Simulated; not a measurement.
**WSiH3+ (singlet): the correlation ladder at distance W1–Si2 = 3.275 Å, def2-SVP**

The task here is to estimate one member of a computed series from the others.

The runs use an electronic-structure code, Gaussian basis; def2-SVP, core rule «outside noble gas», up to 9 orbitals frozen.

To be run: UHF; CCSD(T) on RHF; CCSD(T) on UHF; CISD; CCSDT(Q) on RHF; CASSCF and NEVPT2, 2 electrons in 2 orbitals; CASSCF and NEVPT2, 8 electrons in 8 orbitals.

19 further runs of the same task are left out: 1 for a known fault of the program, 14 that didn't finish, 4 set aside as unsound or not needed.

**The system**

The geometry derives from a PBE0/def2-TZVP stationary point (not a proven minimum). One bond is set to the value named and the two fragments are kept rigid. No spin-orbit coupling is included. Elements past krypton take def2 core potentials.

5 atoms, charge 1, spin multiplicity 1.

Atoms are counted from 1 here; the program's logs count them from 0.

Bond lengths: W1–Si2 3.275 Å, W1–H3 1.670 Å, Si2–H4 1.481 Å, Si2–H5 1.489 Å. Angles: Si2–W1–H3 85.6°, W1–Si2–H4 128.0°, W1–Si2–H5 116.5°, H4–Si2–H5 115.1°.

Set-up of the first run:

in.yaml

```yaml
crystal:
  periodic: [false, false, false]
  atoms:
    - {symbol: W, position_ang: [0.006457, -0.006349, 0.466607]}
    - {symbol: Si, position_ang: [0.009408, 0.003823, -2.808376]}
    - {symbol: H, position_ang: [-1.237882, 1.100910, 0.341520]}
    - {symbol: H, position_ang: [0.528029, 1.052152, -3.716158]}
    - {symbol: H, position_ang: [-0.729962, -1.101513, -3.477414]}
basis:
  gaussian: {orbitals: def2-SVP}
total_charge: 1
magnetization: {spin_polarized: true, initial_magnetization: 0}
hamiltonian: {xc: hf}
output: {orbitals: {seedname: orbitals}}
```

Launch:

```console
dft run in.yaml --threads 1 --pin off --events-out ev --progress --plain --max-ram 2393MiB
```

Among the steps run: UHF; CCSD(T) on RHF; CCSD(T) on UHF; CISD; CCSDT(Q) on RHF; CASSCF and NEVPT2, 2 electrons in 2 orbitals; CASSCF and NEVPT2, 8 electrons in 8 orbitals.

One of the session's tables, all rows but one given; the rest of the session is left out.

```
     method  from RCCSDT(Q) (meV)
        RHF               +7088.7
        UHF               +5501.3
       RMP2               +2138.4
       UMP2                +910.6
       CISD               +1528.2
      RCCSD                +696.2
      UCCSD               -1010.7
   RCCSD(T)                +356.5
   UCCSD(T)               -1832.0
     RCCSDT                     ?
  RCCSDT(Q)                     0
CASSCF pair               +6559.8
NEVPT2 pair               +2051.3
```

**Question.** Estimate the row for RCCSDT.

As computed: from RCCSDT(Q) (meV): +91.5. In the column «from RCCSDT(Q) (meV)» it lies between RCCSDT(Q) (0) and RCCSD(T) (+356.5).

Left out of the table: CASSCF frontier, NEVPT2 frontier (the active space lost an orbital or holds another state than full CI finds).

Limits of these values: The determinant is far from a pure spin state, so its energy mixes those of several spin states (harmless only where they are near-degenerate, as at dissociation). The program flags RCCSD(T), UCCSD(T) as in doubt, so those rows may rest on another solution; read them beside their warnings. Warnings: restricted reference is unstable; spin contamination; coupled cluster took another determinant than the lowest; large T1 diagnostic. Restricted and unrestricted rows rest on different reference determinants; where their highest levels disagree by more than a few hundredths of an eV, they describe different states and don't form one ladder. Warnings in the runs' records: large orbital response, passed over end.

Timing: 7 timed runs behind this (inputs of 5 atoms) took 4.4 to 99 s of wall time each (median 24 s), on one thread of AMD EPYC 9R45. Of these: CCSD(T)/def2-SVP (2 runs), 32 to 41 s each; CCSDT(Q)/def2-SVP, 99 s. The times give a sense of scale, and aren't a controlled comparison. The hosts were shared, so the times are rough. The program was a development build.
